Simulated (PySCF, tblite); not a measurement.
# C₂H₁₂GeN₂, an adsorbate on a surface model (Ge site with back bonds C, [H], [H]): infrared bands, interaction energy, NMR shifts and spin-spin couplings, part 4 of 4

tblite 0.8.0 and PySCF 2.14.0. Atoms count from 0, parts from 1. The steps go on from the part before.

## 7. Nuclear shieldings: LC-wPBE/cc-pVDZ

The job: settings as JSON, then the geometry in Å.

```
{"job": {"kind": "nmr", "xc": "LC-wPBE", "basis": "cc-pVDZ", "pop": false}, "charge": 0, "multiplicity": 1, "parts": [{"atoms": "0-10", "charge": 0, "multiplicity": 1}, {"atoms": "11-16", "charge": 0, "multiplicity": 1}]}
Ge    -0.036877     0.796988     0.125277
C      1.519113    -0.403145    -0.106635
C     -1.616525    -0.352467     0.400067
H     -0.164198     1.652532    -1.096017
H      0.217784     1.671998     1.317290
H      2.431536     0.155881    -0.295932
H      1.678928    -1.009317     0.781934
H      1.366656    -1.079561    -0.944661
H     -1.682075    -1.088618    -0.397412
H     -2.544947     0.206206     0.420690
H     -1.528178    -0.889646     1.341061
N     -2.100428     2.928122     0.408440
N     -2.819821     3.059408    -0.816956
H     -2.694409     2.654914     1.192515
H     -1.690705     3.832344     0.626205
H     -2.833569     2.149187    -1.268426
H     -3.782493     3.367187    -0.676955
```

Method: GIAO LC-wPBE/cc-pVDZ NMR shielding, non-relativistic, gas phase.

Log:

```text
coarse grid: 57680 points
cycle   1  E = -2269.4476320156  dE = -5.084e-01  |g| = 3.831e-01  |ddm| = 6.574e+00
cycle   2  E = -2269.4794111997  dE = -3.178e-02  |g| = 1.865e-01  |ddm| = 1.132e+00
cycle   3  E = -2269.4868181194  dE = -7.407e-03  |g| = 4.209e-02  |ddm| = 3.420e-01
cycle   4  E = -2269.4872744259  dE = -4.563e-04  |g| = 9.720e-03  |ddm| = 9.657e-02
cycle   5  E = -2269.4873037824  dE = -2.936e-05  |g| = 2.692e-03  |ddm| = 2.986e-02
cycle   6  E = -2269.4873056975  dE = -1.915e-06  |g| = 7.768e-04  |ddm| = 5.685e-03
final grid: 121904 points
cycle   7  E = -2269.4871954873  dE = -2.425e-07  |g| = 6.566e-04  |ddm| = 3.727e-03
cycle   8  E = -2269.4871955412  dE = -5.390e-08  |g| = 5.526e-04  |ddm| = 1.786e-03
cycle   9  E = -2269.4871956052  dE = -6.403e-08  |g| = 6.005e-05  |ddm| = 7.945e-04
cycle  10  E = -2269.4871956087  dE = -3.447e-09  |g| = 3.504e-05  |ddm| = 2.919e-04
cycle  11  E = -2269.4871956092  dE = -4.934e-10  |g| = 5.257e-06  |ddm| = 9.998e-05
converged SCF energy = -2269.4871956092

GIAO shielding tensors (ppm)
atom      isotropic    diamagn.    paramagn.     s11        s22        s33       span
  0 Ge    1666.105    2756.059   -1089.953   1611.267   1669.515   1717.534    106.267
  1 C      205.784     245.412     -39.629    202.379    204.888    210.085      7.706
  2 C      206.591     246.052     -39.461    198.191    207.439    214.143     15.951
  3 H       27.854      32.545      -4.691     20.116     24.720     38.725     18.609
  4 H       28.022      32.240      -4.218     20.484     24.627     38.955     18.470
  5 H       31.791      30.095       1.696     26.465     28.513     40.395     13.931
  6 H       31.909      31.040       0.869     26.849     29.188     39.690     12.841
  7 H       31.937      31.295       0.643     26.825     29.350     39.637     12.812
  8 H       31.714      31.698       0.016     26.701     29.005     39.434     12.733
  9 H       31.867      32.182      -0.315     25.596     30.318     39.688     14.092
 10 H       31.597      31.341       0.256     26.664     28.575     39.550     12.886
 11 N      212.996     310.223     -97.227    186.191    202.039    250.759     64.567
 12 N      221.202     305.808     -84.606    184.274    207.498    271.833     87.560
 13 H       29.698      31.339      -1.640     25.340     27.504     36.251     10.911
 14 H       29.502      29.677      -0.174     23.614     27.595     37.299     13.685
 15 H       29.430      32.643      -3.212     21.998     30.951     35.341     13.343
 16 H       29.512      26.174       3.338     21.968     27.421     39.145     17.176

== part 1 alone, relaxed ==
coarse grid: 37552 points
cycle   1  E = -2157.6635522212  dE = -6.003e-01  |g| = 2.505e-01  |ddm| = 5.296e+00
cycle   2  E = -2157.6773850784  dE = -1.383e-02  |g| = 1.314e-01  |ddm| = 9.258e-01
cycle   3  E = -2157.6814496080  dE = -4.065e-03  |g| = 2.339e-02  |ddm| = 2.580e-01
cycle   4  E = -2157.6816382089  dE = -1.886e-04  |g| = 6.026e-03  |ddm| = 7.880e-02
cycle   5  E = -2157.6816471721  dE = -8.963e-06  |g| = 6.577e-04  |ddm| = 1.787e-02
final grid: 78432 points
cycle   6  E = -2157.6815712789  dE = -2.927e-07  |g| = 3.686e-04  |ddm| = 3.957e-03
cycle   7  E = -2157.6815713171  dE = -3.817e-08  |g| = 2.402e-04  |ddm| = 1.779e-03
cycle   8  E = -2157.6815713256  dE = -8.445e-09  |g| = 3.423e-05  |ddm| = 4.512e-04
cycle   9  E = -2157.6815713265  dE = -9.686e-10  |g| = 9.481e-06  |ddm| = 2.682e-04
converged SCF energy = -2157.6815713265

GIAO shielding tensors (ppm)
atom      isotropic    diamagn.    paramagn.     s11        s22        s33       span
  0 Ge    1675.475    2754.843   -1079.368   1604.625   1662.757   1759.043    154.418
  1 C      208.412     244.394     -35.983    205.607    207.241    212.387      6.781
  2 C      208.409     244.381     -35.972    205.595    207.242    212.388      6.793
  3 H       27.998      30.109      -2.111     21.375     22.702     39.916     18.541
  4 H       28.001      30.114      -2.112     21.378     22.703     39.923     18.546
  5 H       31.610      28.944       2.666     26.213     28.098     40.519     14.306
  6 H       31.653      30.080       1.573     26.432     28.875     39.651     13.220
  7 H       31.652      30.077       1.575     26.431     28.872     39.653     13.221
  8 H       31.653      30.079       1.574     26.435     28.872     39.652     13.217
  9 H       31.613      28.948       2.665     26.215     28.103     40.522     14.307
 10 H       31.654      30.077       1.577     26.435     28.870     39.656     13.221

== part 2 alone, relaxed ==
coarse grid: 4608 points
cycle   1  E = -111.7756301431  dE =  4.343e-02  |g| = 3.032e-01  |ddm| = 3.857e+00
cycle   2  E = -111.7935875460  dE = -1.796e-02  |g| = 1.543e-01  |ddm| = 7.242e-01
cycle   3  E = -111.7981535451  dE = -4.566e-03  |g| = 3.486e-02  |ddm| = 2.578e-01
cycle   4  E = -111.7984244418  dE = -2.709e-04  |g| = 5.782e-03  |ddm| = 5.987e-02
cycle   5  E = -111.7984379063  dE = -1.346e-05  |g| = 9.477e-04  |ddm| = 1.543e-02
cycle   6  E = -111.7984386770  dE = -7.707e-07  |g| = 3.074e-04  |ddm| = 3.370e-03
final grid: 43472 points
cycle   7  E = -111.8037675806  dE = -1.752e-05  |g| = 4.977e-03  |ddm| = 3.380e-02
cycle   8  E = -111.8037710228  dE = -3.442e-06  |g| = 3.999e-03  |ddm| = 1.306e-02
cycle   9  E = -111.8037739079  dE = -2.885e-06  |g| = 2.200e-04  |ddm| = 5.957e-03
cycle  10  E = -111.8037739470  dE = -3.919e-08  |g| = 6.218e-05  |ddm| = 7.573e-04
cycle  11  E = -111.8037739210  dE =  2.602e-08  |g| = 1.836e-05  |ddm| = 2.489e-04
cycle  12  E = -111.8037739214  dE = -4.142e-10  |g| = 2.976e-06  |ddm| = 1.087e-04
converged SCF energy = -111.8037739214

GIAO shielding tensors (ppm)
atom      isotropic    diamagn.    paramagn.     s11        s22        s33       span
  0 N      220.343     308.453     -88.110    184.327    206.183    270.519     86.192
  1 N      220.347     308.458     -88.111    184.347    206.164    270.531     86.184
  2 H       29.694      31.240      -1.546     22.655     28.494     37.934     15.279
  3 H       29.619      30.635      -1.015     23.265     27.877     37.717     14.452
  4 H       29.617      30.633      -1.016     23.266     27.874     37.712     14.446
  5 H       29.692      31.240      -1.548     22.649     28.496     37.931     15.282
```

Wall time 29 s (1 thread of Intel Xeon 6975P-C, shared host); peak memory 0.96 GiB.

In short: σ C1 205.8, C2 206.6, Ge0 1666, N11 213.0, H3 27.85, H4 28.02 ppm.

## 8. NMR shieldings: BHandHLYP/6-31G*

The job: settings as JSON, then the geometry in Å.

```
{"job": {"kind": "nmr", "xc": "BHandHLYP", "basis": "6-31G*", "pop": true, "scf": {"max_cycle": 77}, "iso": false}, "charge": 0, "multiplicity": 1, "parts": [{"atoms": "0-10", "charge": 0, "multiplicity": 1}, {"atoms": "11-16", "charge": 0, "multiplicity": 1}]}
Ge    -0.036877     0.796988     0.125277
C      1.519113    -0.403145    -0.106635
C     -1.616525    -0.352467     0.400067
H     -0.164198     1.652532    -1.096017
H      0.217784     1.671998     1.317290
H      2.431536     0.155881    -0.295932
H      1.678928    -1.009317     0.781934
H      1.366656    -1.079561    -0.944661
H     -1.682075    -1.088618    -0.397412
H     -2.544947     0.206206     0.420690
H     -1.528178    -0.889646     1.341061
N     -1.481363     2.288782     0.323491
N     -2.200756     2.420068    -0.901905
H     -2.075344     2.015574     1.107566
H     -1.071640     3.193004     0.541256
H     -2.214504     1.509847    -1.353375
H     -3.163428     2.727847    -0.761904
```

With the program's defaults for keys left out, this is: GIAO BHandHLYP/6-31G* NMR shielding, non-relativistic, gas phase.

Log:

```text
final grid: 121904 points
cycle   1  E = -2269.3316073316  dE = -1.711e-01  |g| = 4.855e-01  |ddm| = 3.475e+00
cycle   2  E = -2269.3593757379  dE = -2.777e-02  |g| = 3.655e-01  |ddm| = 6.954e-01
cycle   3  E = -2269.3849285397  dE = -2.555e-02  |g| = 4.177e-02  |ddm| = 2.911e-01
cycle   4  E = -2269.3852856521  dE = -3.571e-04  |g| = 1.207e-02  |ddm| = 5.099e-02
cycle   5  E = -2269.3853155339  dE = -2.988e-05  |g| = 4.824e-03  |ddm| = 1.620e-02
cycle   6  E = -2269.3853204674  dE = -4.934e-06  |g| = 7.283e-04  |ddm| = 5.043e-03
cycle   7  E = -2269.3853206407  dE = -1.733e-07  |g| = 2.377e-04  |ddm| = 1.369e-03
cycle   8  E = -2269.3853206559  dE = -1.523e-08  |g| = 9.749e-05  |ddm| = 4.189e-04
cycle   9  E = -2269.3853206586  dE = -2.667e-09  |g| = 1.519e-05  |ddm| = 1.860e-04
cycle  10  E = -2269.3853206587  dE = -1.155e-10  |g| = 3.111e-06  |ddm| = 4.786e-05
converged SCF energy = -2269.3853206587

GIAO shielding tensors (ppm)
atom      isotropic    diamagn.    paramagn.     s11        s22        s33       span
  0 Ge    1700.082    2752.886   -1052.804   1668.107   1707.730   1724.410     56.303
  1 C      188.793     247.996     -59.203    181.033    183.351    201.996     20.963
  2 C      190.647     247.324     -56.677    160.204    196.778    214.958     54.754
  3 H       27.898      30.489      -2.591     18.233     28.493     36.966     18.733
  4 H       27.736      31.023      -3.287     17.591     27.839     37.776     20.185
  5 H       32.812      30.175       2.637     28.139     30.119     40.178     12.039
  6 H       32.999      30.627       2.372     28.240     30.923     39.835     11.595
  7 H       33.095      30.717       2.378     28.266     31.247     39.772     11.505
  8 H       32.045      30.266       1.780     27.636     29.526     38.975     11.339
  9 H       33.756      32.387       1.369     27.617     33.483     40.167     12.550
 10 H       31.807      30.283       1.524     27.368     29.342     38.710     11.342
 11 N      165.730     326.619    -160.890    137.420    164.267    195.502     58.082
 12 N      200.637     313.119    -112.482    166.073    192.386    243.452     77.380
 13 H       30.183      32.924      -2.741     27.358     28.951     34.240      6.882
 14 H       30.761      32.948      -2.186     25.247     29.552     37.485     12.238
 15 H       30.226      28.189       2.036     24.095     31.737     34.844     10.749
 16 H       30.387      29.043       1.344     23.017     27.574     40.571     17.554
```

It took 9.9 s on 1 thread of Intel Xeon 6975P-C, shared host; peak memory 0.68 GiB.

The run ended normally, but its values are not to be used: the contact was pushed to 0.7 of its length.

## 9. Comparing the runs: NMR shifts

Shifts (ppm) of some atoms, chosen among heavy atoms and hydrogens apart, with basis size and wall time:

```
            run    C1    C2   H16   H14   H13   N11   N12  functions  time
  PBE0/pcSseg-1  -3.3  -4.3  2.70  2.58  2.47  76.7  67.0        169  23 s
LC-wPBE/cc-pVDZ  -2.7  -3.5  2.30  2.31  2.11  64.5  56.3        143  29 s
```

## 10. Outcome

This closing draws on all 4 parts.

| quantity | value |
| --- | --- |
| binding energy (GFN2-xTB) | -3.77 kcal/mol |
| strongest single infrared mode (GFN2-xTB) | 2042 cm⁻¹ |
| interaction energy, counterpoise (PBE0-D3(BJ)/def2-SVPD) | -1.16 kcal/mol |
| superposition error | 1.58 kcal/mol |
| binding energy (with deformation) | -0.78 kcal/mol |
| ΔG of binding, 298 K, 1 atm (xTB thermal terms) | +9.3 kcal/mol |
| 13C shifts against TMS (PBE0/pcSseg-1) | -3.3, -4.3 ppm |
| 1H shifts against TMS (PBE0/pcSseg-1) | 4.12, 4.02, 2.70, 2.62, 2.58, 2.47, 0.33, 0.20, 0.14, 0.02, 0.00, -0.01 ppm |
| 73Ge shifts against GeMe4 (PBE0/pcSseg-1) | -140 ppm |
| 15N shifts against NH3 (PBE0/pcSseg-1) | 76.7, 67.0 ppm |
| largest proton shift on binding | H9, -0.27 ppm |
| largest coupling of the table (B3LYP/pcSseg-1+pcJ-1) | 1J(C,H) C2–H9, 134.5 Hz |
| range of the shift of N11 | 64.5 to 76.7 ppm |
| runs | 7, of which 0 failed and 1 ended on unsound input |

In the structure that the search hands on, at its xTB geometry, the leading contact, judged by the atoms' radii, is Ge0···N11 (tetrel bond, 2.98 Å). No mode is imaginary at GFN2-xTB; the softest lies at 48 cm⁻¹. The attractive terms split as electrostatic 52 %, orbital 33 %, dispersion 15 %, against 10.56 kcal/mol of Pauli repulsion. The terms sum to the uncorrected energy, so the orbital term holds the superposition error. The superposition error is 137 % of the corrected value, so this basis is small for the task. With harmonic xTB thermal terms the free energy of binding in the gas phase is about +9.3 kcal/mol; soft modes make that rough. The geometry is that of tight binding, not a minimum at this level, so the binding values are rough. A part with a negative deformation was relaxed at another level. On binding (GIAO PBE0/pcSseg-1 NMR shielding, non-relativistic, gas phase), H9 moves most among the protons, 0.27 ppm upfield. Spin-orbit coupling is left out, which matters for shieldings and couplings at and beside the heavy atoms. A capped cluster stands for the solid here, so long-range fields and strain are missing, and bands or shifts of the capping hydrogens have no counterpart in it.
